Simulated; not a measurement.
**C₂H₂AlCl with the probe Mg2+: a probe moved round a molecule**

Computed with an electronic-structure code. Level: RKS r2SCAN-D4/def2-SVP.

**1. The starting structure**

SMILES `Cl[C]1=[CH][AlH]1`, 6 atoms, charge 0, spin multiplicity 1.

Atoms are counted from 1 here; the program's logs count them from 0.

Bond lengths: Cl1–C2 1.740 Å, C2–C3 1.377 Å, C2–Al4 1.884 Å, C3–Al4 1.889 Å, C3–H5 1.106 Å, Al4–H6 1.585 Å. Angles: Cl1–C2–C3 128.7°, Cl1–C2–Al4 162.5°, C3–C2–Al4 68.8°, C2–C3–Al4 68.4°, C2–C3–H5 129.4°, Al4–C3–H5 162.2°, C2–Al4–C3 42.8°, C2–Al4–H6 159.6°, C3–Al4–H6 157.6°.

Geometry (Å):

```csv
atom,x (Å),y (Å),z (Å)
Cl1,-0.6386,-2.4369,0.1144
C2,-0.3161,-0.7304,0.0054
C3,0.8827,-0.0693,0.1524
Al4,-0.5318,1.1284,-0.2135
H5,1.8872,-0.4771,0.3691
H6,-1.2412,2.5213,-0.4741
```

This geometry comes from a loose relaxation at PBE in a small basis, which is not shown.

**4. Setting up the map**

The probe is moved over a plane parallel to the molecule's main plane, 1.70 Å above it (x and y are the axes of that plane, centred on the molecule).

- x of the probe's Mg atom: 13 values from −4.08 to 4.08 Å
- y of the probe's Mg atom: 11 values from −3.40 to 3.40 Å

Nothing else is relaxed (molecule and probe rigid). Energies count from molecule and probe far apart, each relaxed in its own basis (no counterpoise correction). Points are written as (first, second).

The probe Mg2+ moves over a plane: parallel to the molecule's main plane, 1.70 Å above it. The molecule is turned into the frame of its main axes, as the inputs below show.

(The set-up runs are not shown.)

**5. The run at (1.36 Å, −1.36 Å)**

The input, input.yaml:

```yaml
crystal:
  periodic: [false, false, false]
  atoms:
    - { symbol: Cl, position_ang: [1.956338, 0.200262, 1.0e-06] }
    - { symbol: C, position_ang: [0.219453, 0.140779, -2.0e-06] }
    - { symbol: C, position_ang: [-0.588373, -0.964966, 0.0] }
    - { symbol: Al, position_ang: [-1.587418, 0.623926, 1.0e-06] }
    - { symbol: H, position_ang: [-0.301474, -2.025621, -3.0e-06] }
    - { symbol: H, position_ang: [-2.865769, 1.539449, -1.2e-05] }
    - { symbol: Mg, position_ang: [1.36, -1.36, 1.7] }
total_charge: 2
basis:
  gaussian: { orbitals: def2-SVP }
hamiltonian:
  xc: r2scan
  dispersion: d4
output:
  forces: true
```

The run is started by

```sh
> dft run input.yaml --threads 1 --pin off --max-ram 2560MiB --backend cpu --events-out ev --progress --plain --runs-dir out
```

What time and memory should one allow on 1 thread of Intel Xeon 6975P-C (Granite Rapids), shared host?

About 3.8 s, with a peak of 0.16 GiB.
